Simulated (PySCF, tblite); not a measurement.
# C₃H₆BFSe: geometry, infrared bands, NMR shifts and spin-spin couplings

Wanted: the infrared bands, NMR shifts and spin-spin couplings of C₃H₆BFSe (`FB[C@H]1CC[Se]1`), by calculation.

The runs use tblite 0.8.0 and PySCF 2.14.0, with density-fitted response routines of our own; the level of theory stands in each step. All values are computed, except where a source is named. Atoms are numbered from 0 throughout.

**1. The molecule as given**

12 atoms, charge 0, multiplicity 1; geometry from: force field or distance geometry start.

Bonds of the start (Å): F0–B1 1.45, B1–C2 1.57, C2–C3 1.51, C3–C4 1.49, C4–Se5 1.94, Se5–C2 1.95, B1–H6 1.19, C2–H7 1.10, C3–H8 1.12, C3–H9 1.12, C4–H10 1.10, C4–H11 1.11.

**2. Relaxing the molecule with GFN2-xTB**

What the job is given:

```
{"job": {"kind": "relax", "xc": "GFN2-xTB", "basis": "xTB"}, "charge": 0, "multiplicity": 1}
F      1.686500     1.393200     0.815000
B      1.666000     0.412500    -0.251700
C      0.529200    -0.665300    -0.333600
C     -0.560300    -0.349800     0.668600
C     -1.383000     0.464000    -0.271700
Se    -0.675000    -0.417600    -1.844300
H      2.718400     0.174900    -0.753500
H      0.920800    -1.687400    -0.229200
H     -0.189500     0.219500     1.557500
H     -1.094100    -1.301100     0.933000
H     -1.157300     1.541500    -0.177600
H     -2.460600     0.214700    -0.138700
```

On the command line:

```
OMP_NUM_THREADS=1 python probes_run.py task.json out
```

One launch serves the whole session: the jobs run in the order shown.

**Question.** This job is followed by: GFN2-xTB harmonic vibrations, gas phase; GIAO PBE0/pcSseg-1 NMR shielding, non-relativistic, gas phase; B3LYP/pcJ-1 Se:pcSseg-1 indirect spin-spin coupling, non-relativistic, gas phase. What will the session give for the following? strongest single infrared mode (GFN2-xTB); zero-point energy (GFN2-xTB); ¹³C shifts against TMS (PBE0/pcSseg-1); ¹H shifts against TMS (PBE0/pcSseg-1); ¹⁹F shifts against CFCl3 (PBE0/pcSseg-1); ¹¹B shifts against BF3·OEt2 (PBE0/pcSseg-1); ⁷⁷Se shifts against Me2Se (PBE0/pcSseg-1); surface potential, least and greatest; largest coupling of the table (B3LYP/pcSseg-1+pcJ-1).

**Answer**, as computed:

| quantity | value |
| --- | --- |
| strongest single infrared mode (GFN2-xTB) | 709 cm⁻¹, 148 km/mol |
| zero-point energy (GFN2-xTB) | 54.0 kcal/mol |
| ¹³C shifts against TMS (PBE0/pcSseg-1) | 41.2, 28.1, 24.8 ppm |
| ¹H shifts against TMS (PBE0/pcSseg-1) | 4.88, 3.73, 3.55, 3.37, 2.77, 2.51 ppm |
| ¹⁹F shifts against CFCl3 (PBE0/pcSseg-1) | -114.4 ppm |
| ¹¹B shifts against BF3·OEt2 (PBE0/pcSseg-1) | 30.5 ppm |
| ⁷⁷Se shifts against Me2Se (PBE0/pcSseg-1) | 124 ppm |
| surface potential, least and greatest | -0.97 V and 0.98 V |
| largest coupling of the table (B3LYP/pcSseg-1+pcJ-1) | ¹J(B,H) B1–H6, 164.3 Hz |

The optimisation took 71 steps and gained 0.778 eV; among the close pairs (by a distance rule), F0–B1 changed most, from 1.449 to 1.324 Å. All 30 modes are real, so the xTB geometry is a minimum. The strongest single mode, at 709 cm⁻¹, moves mainly H6. GFN2-xTB is a fitted tight-binding method: band positions and strengths are rough. Its intensities can rank the bands wrongly. At PBE0/pcSseg-1: The widest tensor belongs to Se5: span 1493 ppm, with a paramagnetic part of -1365 ppm. By nearest atom (PBE0/pcSseg-1), the HOMO sits on Se5 74 % and the LUMO on Se5 50 %; C2 17 %. Of the pairs tabulated at B3LYP/pcSseg-1+pcJ-1, B1–H6 couples most strongly (164.3 Hz; Fermi contact 163.9 Hz). Couplings across rotatable bonds belong to this one conformer; where others are populated, the observed values are averages. Spin-orbit coupling is left out, which matters for shieldings and couplings at and beside the heavy atoms.

Run times (inputs of 12 atoms), wall time, on one thread of Arm Neoverse V2: PBE0/pcSseg-1 NMR shielding in PySCF, 23 s. The hosts were shared with other jobs.
